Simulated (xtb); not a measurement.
# CH5BFP (SMILES FCBP) at GFN2-xTB (etemp 1 K)


Program for the calculation: xtb 6.7.1.

10 further runs of the same task are left out: 10 set aside as unsound or not needed.

**1. The system as given**

CH5BFP has 9 atoms, charge 0, and is taken as a singlet. As SMILES, `FCBP`. The shape was relaxed beforehand at GFN2-xTB. This is one conformer, not always the lowest.

Bond lengths: F1–C2 1.389 Å, C2–B3 1.579 Å, B3–P4 1.848 Å, C2–H5 1.098 Å, C2–H6 1.097 Å, B3–H7 1.170 Å, P4–H8 1.376 Å, P4–H9 1.380 Å. Some angles: F1–C2–B3 113.5°, C2–B3–P4 120.0°, F1–C2–H5 105.7°, F1–C2–H6 105.8°, B3–C2–H5 111.7°, B3–C2–H6 112.6°, C2–B3–H7 117.8°, P4–B3–H7 121.5°, B3–P4–H8 102.3°, B3–P4–H9 102.0°.

**2. The energy at GFN2-xTB (etemp 1 K)**

Contents of xtb.inp:

```
$scc
   temp=1
$end
```

Contents of mol.coord:

```
$coord
     -2.159465631655      1.625769179538     -2.180271516287  f
      0.321763667240      1.895433097522     -1.365194844213  c
      1.209670384157     -0.268152137084      0.488607586783  b
     -0.738315996891     -3.140970483524      0.879516332923  p
      1.476631993783      1.950575305839     -3.087585720504  h
      0.433522070250      3.777732598478     -0.505067101329  h
      3.243998351839     -0.126290396909      1.342348055367  h
     -3.148812846941     -2.168555214314      0.969259426582  h
     -0.471751229752     -3.633395317079      3.426073463947  h
$end
```

Launch:

```bash
$ xtb mol.coord --molden --input xtb.inp --gfn2 > run.log
```

Log:

```text
* xtb version 6.7.1
[...]
          :  # basis functions                  27          :
[...]
          :  # electrons                        24          :
[...]
          :  Hamiltonian                  GFN2-xTB          :
[...]
          :  net charge                          0          :
          :  unpaired electrons                  0          :
[...]
   *** convergence criteria satisfied after 13 iterations ***
[...]
         ::                     SUMMARY                     ::
         :::::::::::::::::::::::::::::::::::::::::::::::::::::
         :: total energy             -13.144592363945 Eh    ::
         :: gradient norm              0.000323729075 Eh/a0 ::
         :: HOMO-LUMO gap              3.113522492746 eV    ::
         ::.................................................::
         :: SCC energy               -13.239211990498 Eh    ::
         :: -> isotropic ES            0.033617278794 Eh    ::
         :: -> anisotropic ES          0.001429005311 Eh    ::
         :: -> anisotropic XC         -0.001410123265 Eh    ::
         :: -> dispersion             -0.004111953974 Eh    ::
         :: repulsion energy           0.094619626553 Eh    ::
         :: add. restraining           0.000000000000 Eh    ::
         :: total charge               0.000000000000 e     ::
         :::::::::::::::::::::::::::::::::::::::::::::::::::::
[...]
        12        2.0000           -0.3870511             -10.5322 (HOMO)
        13                         -0.2726313              -7.4187 (LUMO)
[...]
     #   Z          covCN         q      C6AA      α(0)
     1   9 f        0.782    -0.268    11.960     4.085
     2   6 c        3.542     0.023    21.253     6.753
     3   5 b        2.794     0.236    17.772     7.046
     4  15 p        2.925    -0.145   166.916    23.213
     5   1 h        0.924     0.059     2.209     2.324
     6   1 h        0.924     0.056     2.248     2.345
     7   1 h        0.939    -0.086     5.080     3.524
     8   1 h        0.978     0.076     2.011     2.216
     9   1 h        0.977     0.048     2.333     2.387
[...]
     #   Z sym  total        # sym  WBO       # sym  WBO       # sym  WBO
 ---------------------------------------------------------------------------
     1   9 f    0.994 --     2 c    0.923
     2   6 c    3.856 --     3 b    1.023     6 h    0.953     5 h    0.947
                             1 f    0.923
     3   5 b    3.343 --     4 p    1.210     2 c    1.023     7 h    0.966
     4  15 p    3.132 --     3 b    1.210     8 h    0.935     9 h    0.935
     5   1 h    0.996 --     2 c    0.947
     6   1 h    0.997 --     2 c    0.953
     7   1 h    0.993 --     3 b    0.966
     8   1 h    0.994 --     4 p    0.935
     9   1 h    0.998 --     4 p    0.935
 ---------------------------------------------------------------------------
[...]
molecular dipole:
                 x           y           z       tot (Debye)
 q only:        0.549      -0.003       0.454
   full:        0.607       0.371       0.488       2.193
molecular quadrupole (traceless):
[...]
          | TOTAL ENERGY              -13.144592363945 Eh   |
          | GRADIENT NORM               0.000323729075 Eh/α |
          | HOMO-LUMO GAP               3.113522492746 eV   |
           -------------------------------------------------
[...]
```

Standard error:

```text
normal termination of xtb
```

It took 0.051 s on 1 thread of Intel Xeon Platinum 8259CL at 2.50GHz (Skylake/Cascade Lake), shared host.

**3. A single-point energy at GFN2-xTB (ddCOSMO hexadecane, etemp 1 K)**

Contents of .CHRG:

```
0
```

Contents of .UHF:

```
0
```

Contents of coord:

```
$coord
     -2.159465631655      1.625769179538     -2.180271516287  f
      0.321763667240      1.895433097522     -1.365194844213  c
      1.209670384157     -0.268152137084      0.488607586783  b
     -0.738315996891     -3.140970483524      0.879516332923  p
      1.476631993783      1.950575305839     -3.087585720504  h
      0.433522070250      3.777732598478     -0.505067101329  h
      3.243998351839     -0.126290396909      1.342348055367  h
     -3.148812846941     -2.168555214314      0.969259426582  h
     -0.471751229752     -3.633395317079      3.426073463947  h
$end
```

Launch:

```bash
$ xtb coord --cosmo hexadecane --gfn 2 --sp --molden --etemp 1 | tee coord.out
```

Log, shortened:

```text
* xtb version 6.7.1
[...]
      * Solvation model:               COSMO
        Solvent                        hexadecane
[...]
        Solvent mass                       8.6180E+01 g/mol
[...]
          :  # basis functions                  27          :
[...]
          :  # electrons                        24          :
[...]
          :  Hamiltonian                  GFN2-xTB          :
[...]
          :  net charge                          0          :
          :  unpaired electrons                  0          :
[...]
   *** convergence criteria satisfied after 13 iterations ***
[...]
         ::                     SUMMARY                     ::
         :::::::::::::::::::::::::::::::::::::::::::::::::::::
         :: total energy             -13.157158752539 Eh    ::
         :: total w/o Gsasa/hb       -13.146442441005 Eh    ::
         :: gradient norm              0.005689895307 Eh/a0 ::
         :: HOMO-LUMO gap              3.126554758826 eV    ::
         ::.................................................::
         :: SCC energy               -13.251778379092 Eh    ::
         :: -> isotropic ES            0.035385432577 Eh    ::
         :: -> anisotropic ES          0.001473896332 Eh    ::
         :: -> anisotropic XC         -0.001191566412 Eh    ::
         :: -> dispersion             -0.004088539604 Eh    ::
         :: -> Gsolv                  -0.012695790707 Eh    ::
         ::    -> Gelec               -0.001979479173 Eh    ::
         ::    -> Gsasa               -0.010716311534 Eh    ::
         ::    -> Ghb                  0.000000000000 Eh    ::
         ::    -> Gshift               0.000000000000 Eh    ::
[...]
        12        2.0000           -0.3853495             -10.4859 (HOMO)
        13                         -0.2704507              -7.3593 (LUMO)
[...]
molecular dipole:
                 x           y           z       tot (Debye)
 q only:        0.622       0.010       0.495
   full:        0.651       0.382       0.511       2.316
molecular quadrupole (traceless):
[...]
          | TOTAL ENERGY              -13.157158752539 Eh   |
          | GRADIENT NORM               0.005689895307 Eh/α |
          | HOMO-LUMO GAP               3.126554758826 eV   |
           -------------------------------------------------
[...]
```

Standard error:

```text
normal termination of xtb
```

Wall time 0.17 s (1 thread of Intel Xeon Platinum 8259CL at 2.50GHz (Skylake/Cascade Lake), shared host).

**4. Summary of results**

Level: GFN2-xTB (etemp 1 K).

| quantity | value |
| --- | --- |
| gas phase: total energy | -13.14459 Eh |
| gas phase: dipole moment | 2.19 D |
| gas phase: HOMO energy | -10.53 eV |
| gas phase: LUMO energy | -7.42 eV |
| gas phase: HOMO–LUMO gap | 3.11 eV |
| gas phase: dispersion energy | -10.80 kJ/mol |
| gas phase: mean polarisability (D4 model) | 53.9 bohr³ |
| ddCOSMO, hexadecane: total energy | -13.15716 Eh |
| ddCOSMO, hexadecane: dipole moment | 2.32 D |
| ddCOSMO, hexadecane: HOMO energy | -10.49 eV |
| ddCOSMO, hexadecane: LUMO energy | -7.36 eV |
| ddCOSMO, hexadecane: HOMO–LUMO gap | 3.13 eV |
| ddCOSMO, hexadecane: dispersion energy | -10.73 kJ/mol |
| ddCOSMO, hexadecane: solvent term in the energy | -33.3 kJ/mol |
| ddCOSMO, hexadecane: mean polarisability (D4 model) | 53.8 bohr³ |
| energy change from gas to solvent at fixed shape | -0.342 eV |

In words: The solvent model (ddCOSMO, hexadecane) lowers the energy by 0.34 eV (−33.0 kJ/mol) at the same shape. Mulliken charges (ddCOSMO, hexadecane) run from -0.28 on F1 to +0.24 on B3.
